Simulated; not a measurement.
C2H5NSeSi, SMILES C[SiH]1N=C[Se]1: vertical energies of changing the electron count, run with an electronic-structure code through its Python package.

`c2h5nsesi.py`
```python
'''Removing and adding an electron on C2H5NSeSi at fixed geometry.'''

import dft as az
from ase import Atoms


def energy_of(molecule, charge=0, unpaired=0):
    calc = (
        molecule.calculation()
        .basis(gaussian='def2-SVPD')
        .functional('r2scan')
    )
    if charge:
        calc = calc.charge(charge)
    if unpaired:
        calc = calc.spin('collinear', total=unpaired)
    report = calc.run().report
    if report['published_state_doubts']:
        print('  doubts:', report['published_state_doubts'])
    return report['free_energy_ev']

atoms = Atoms(['C', 'Si', 'N', 'C', 'Se', 'H', 'H', 'H', 'H', 'H'], positions=[
    [-0.8414, -1.1848, 0.8813],
    [0.0386, 0.419, 0.4486],
    [-0.3023, 0.9299, -1.2219],
    [1.059, 1.0789, -1.6368],
    [1.9477, 0.0369, -0.2267],
    [-0.7579, -1.8661, 0.0541],
    [-0.4718, -1.5566, 1.8232],
    [-1.9294, -0.8887, 0.978],
    [-0.0469, 1.5475, 1.453],
    [1.3873, 1.4327, -2.5499],
])
mol = az.Crystal.molecule_from_ase(atoms)

# delta-SCF style differences, no relaxation
parent = energy_of(mol, 0, 0)
cation = energy_of(mol, 1, 1)
print(f'E(N)   = {parent:.5f} eV')
print(f'E(N-1) = {cation:.5f} eV  (1 unpaired)')
print(f'vertical ionisation energy {cation - parent:.3f} eV')
anion = energy_of(mol, -1, 1)
print(f'E(N+1) = {anion:.5f} eV  (1 unpaired)')
print(f'vertical electron affinity {parent - anion:.3f} eV' + ('' if anion < parent else ' (unbound in this basis)'))
print(f'fundamental gap IP - EA = {cation + anion - 2 * parent:.3f} eV')
```

What does it cost to change the electron count at this fixed geometry?

At this unrelaxed geometry removing an electron costs 8.36 eV and adding one releases 0.23 eV.

The output:

```console
$ python c2h5nsesi.py
E(N)   = -76855.48233 eV
E(N-1) = -76847.11856 eV  (1 unpaired)
vertical ionisation energy 8.364 eV
E(N+1) = -76855.71159 eV  (1 unpaired)
vertical electron affinity 0.229 eV
fundamental gap IP - EA = 8.135 eV
```

Notes:
- Total energies depend on the basis set; only differences at equal settings carry meaning.
- The geometry is a force-field or estimated start, not a minimum of this method, and the basis set is short of its limit. All parts are taken at fixed geometry, without zero-point energy. At an unrelaxed start these energies can be a whole eV from those at the minimum, and a small affinity can change sign.
- Hardware and time: 2.8 min on 1 thread of Arm Neoverse V1, with other jobs on the host, peak memory 0.44 GiB.
